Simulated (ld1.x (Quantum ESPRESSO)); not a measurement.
# Aluminium: generating and testing an ultrasoft potential

Aim: build the potential from the settings below, then test how well it stands in for the atom: other configurations, scattering, ghost states and the plane-wave cutoff that it needs.

Method: ld1.x (Quantum ESPRESSO) 7.5, PBE, scalar-relativistic.

### 1 Settings

Typed settings, in words:

| Quantity | Value |
| --- | --- |
| element | aluminium (Al, Z = 13) |
| type | ultrasoft |
| frozen core | [He] |
| valence charge | 11 |
| reference configuration | 2s2 2p6 3s2 3p1 |
| partial waves | 2s (bound): rcut 1.15, rcutus 1.35 bohr; 3s (bound): rcut 1.15, rcutus 1.35 bohr; 2p (bound): rcut 0.90, rcutus 1.05 bohr; 3p (bound): rcut 0.90, rcutus 1.05 bohr; 3d channel at -0.1 Ry: rc 1.10 bohr |
| local potential | the d channel |
| core correction | Bessel-smoothed model core inside 1.05 bohr |
| augmentation charge | built from norm-conserving waves at rcut, not smoothed further |

An earlier all-electron run gives the scale for the radii.

All-electron outer shells of the reference configuration (PBE, scalar-relativistic, ld1.x):

```tsv
shell	level (eV)	outermost node (bohr)	outermost maximum (bohr)
1s	-1511.14	–	0.08
2s	-108.17	0.16	0.50
2p	-69.64	–	0.43
3s	-7.75	0.80	2.09
3p	-2.71	0.82	2.64
```

### 2 Generating the potential

File Al.in:

```
 &input
   title='Al', zed=13., rel=1, dft='PBE', iswitch=3,
   config='[Ne] 3s2 3p1 3d-2',
   nld=3, rlderiv=1.50, eminld=-10.0, emaxld=5.0, deld=0.04
 /
 &inputp
   pseudotype=3, tm=.true., lloc=2,
   nlcc=.true., new_core_ps=.true., rcore=1.05,
   file_pseudopw='Al.UPF', file_wfcaegen='ae.wfc', file_wfcncgen='nc.wfc', file_beta='beta', file_chi='chi', file_wfcusgen='us.wfc'
 /
5
2S  1  0   2.00   0.00  1.15  1.35  0.0
3S  2  0   2.00   0.00  1.15  1.35  0.0
2P  2  1   6.00   0.00  0.90  1.05  0.0
3P  3  1   1.00   0.00  0.90  1.05  0.0
3D  3  2  -2.00  -0.10  1.10  1.10  0.0
 &test
   configts(1)='2s2 2p6 3s2 3p1'
 /
```

Launch:

```bash
$ ld1.x < Al.in > Al.out
```

Output in Al.out (without the banner and most projector matrices):

```text
     Program LD1 v.7.5
     --------------------------- All-electron run ----------------------------

     Al
     scalar relativistic calculation

     atomic number is 13.00
     dft =PBE   lsd =0 sic =0 latt =0  beta=0.20 tr2=1.0E-14
     Exchange-correlation= PBE
                           (   1   4   3   4   0   0   0)
     mesh =1135 r(mesh) = 100.48924 a.u. xmin = -7.00 dx = 0.01250
     1 Ry =  13.60569312 eV, c = 137.03599908

     n l     nl                  e(Ry)          e(Ha)          e(eV)
     1 0     1S 1( 2.00)      -111.0670       -55.5335     -1511.1441
     2 0     2S 1( 2.00)        -7.9500        -3.9750      -108.1651
     2 1     2P 1( 6.00)        -5.1187        -2.5593       -69.6432
     3 0     3S 1( 2.00)        -0.5698        -0.2849        -7.7529
     3 1     3P 1( 1.00)        -0.1993        -0.0997        -2.7121

     final scf error:  6.8E-15 reached in  23 iterations

     Etot =    -485.370441 Ry,    -242.685221 Ha,   -6603.801276 eV

     Ekin =     486.252059 Ry,     243.126029 Ha,    6615.796290 eV
     Encl =   -1160.737048 Ry,    -580.368524 Ha,  -15792.632075 eV
     Eh   =     225.977757 Ry,     112.988878 Ha,    3074.584008 eV
     Exc  =     -36.863208 Ry,     -18.431604 Ha,    -501.549499 eV

     normalization and overlap integrals

     s(1S/1S) =  1.000000  <r> =   0.1202  <r2> =    0.0195  r(max) =   0.0779
     s(2S/2S) =  1.000000  <r> =   0.6261  <r2> =    0.4701  r(max) =   0.4954
     s(2P/2P) =  1.000000  <r> =   0.6034  <r2> =    0.4632  r(max) =   0.4264
     s(3S/3S) =  1.000000  <r> =   2.5429  <r2> =    7.5539  r(max) =   2.0856
     s(3P/3P) =  1.000000  <r> =   3.4481  <r2> =   14.3562  r(max) =   2.6447

     ------------------------ End of All-electron run ------------------------

     --------------------- Generating US pseudopotential ---------------------

      Generating local pot.: lloc=2, matching radius rcloc =   1.1000

      Computing core charge for nlcc:

       r > 1.06 : true rho core
      Core charge pseudized with two Bessel functions
      Integrated core pseudo-charge :   0.00

      Wfc   2S  rcut= 1.145  Using Troullier-Martins method
      Wfc-us  2S rcutus= 1.363  Estimated cut-off energy=    29.85 Ry

      Wfc   3S  rcut= 1.145  Using Troullier-Martins method
      Wfc-us  3S rcutus= 1.363  Estimated cut-off energy=    62.97 Ry

      Wfc   2P  rcut= 0.891  Using Troullier-Martins method
      Wfc-us  2P rcutus= 1.062  Estimated cut-off energy=    73.04 Ry

      Wfc   3P  rcut= 0.891  Using Troullier-Martins method
      Wfc-us  3P rcutus= 1.062  Estimated cut-off energy=   139.70 Ry

     ------------------- End of pseudopotential generation -------------------

     [... the all-electron block is printed once more ...]


     Computing logarithmic derivative in   1.49753

       Warning: n=1, l=0 expected 0 nodes, found 1
       Setting wfc to zero for this iteration
       (This warning will only be printed once per wavefunction)

     Computing logarithmic derivative in   1.49753
     Computing the partial wave expansion
     R is outside the sphere for l=    0 j= 0.00
     R is outside the sphere for l=    0 j= 0.00
     R is outside the sphere for l=    1 j= 0.00
     R is outside the sphere for l=    1 j= 0.00
       no projector for channel:   2

     ---------------------- Testing the pseudopotential ----------------------

     Al
     scalar relativistic calculation

     atomic number is 13.00   valence charge is 11.00
     dft =PBE   lsd =0 sic =0 latt =0  beta=0.20 tr2=1.0E-14
     mesh =1135 r(mesh) = 100.48924 xmin = -7.00 dx = 0.01250

     n l     nl             e AE (Ry)        e PS (Ry)    De AE-PS (Ry)
     1 0     2S   1( 2.00)       -7.94999       -8.31970        0.36971  !
     2 1     2P   1( 6.00)       -5.11868       -5.48839        0.36971  !
     2 0     3S   1( 2.00)       -0.56982       -0.47705       -0.09277  !
     3 1     3P   1( 1.00)       -0.19934       -0.22197        0.02263  !

     eps = 3.9E-15  iter = 38

     Etot =    -485.370441 Ry,    -242.685221 Ha,   -6603.801276 eV
     Etotps =  -160.876708 Ry,     -80.438354 Ha,   -2188.839117 eV

     Ekin =      41.513699 Ry,      20.756849 Ha,     564.822649 eV
     Encl =    -337.467213 Ry,    -168.733607 Ha,   -4591.475346 eV
     Ehrt =     115.885075 Ry,      57.942537 Ha,    1576.696763 eV
     Ecxc =     -19.322092 Ry,      -9.661046 Ha,    -262.890456 eV
     (Ecc =      -0.000001 Ry,      -0.000000 Ha,      -0.000008 eV)
     Epseu=      38.513824 Ry,      19.256912 Ha,     524.007273 eV

     ---------------------- End of pseudopotential test ----------------------
```

It took 2.8 s on 1 thread of Intel Xeon Platinum 8488C, shared host. This counts the later configuration tests of the new file too.

All-electron and pseudo partial waves u(r) = r·R(r), from the program's wave files:

```csv
r (bohr),2s AE,2s PS
0.068,-0.5949,0.1679
0.135,-0.2358,0.3275
0.202,0.2958,0.4757
0.270,0.7534,0.6096
0.338,1.0654,0.7225
0.405,1.2382,0.8102
0.473,1.3060,0.8737
0.540,1.2978,0.9104
0.608,1.2398,0.9222
0.675,1.1533,0.9106
0.742,1.0518,0.8788
0.810,0.9433,0.8296
0.878,0.8359,0.7674
0.945,0.7351,0.6977
1.013,0.6404,0.6229
1.080,0.5555,0.5488
1.148,0.4784,0.4766
1.215,0.4110,0.4109
1.283,0.3510,0.3511
1.350,0.2995,0.2995
1.418,0.2543,0.2543
1.485,0.2159,0.2159
1.553,0.1826,0.1826
1.620,0.1545,0.1545
1.688,0.1303,0.1303
1.755,0.1100,0.1100
```

[end of part 1 of 2]
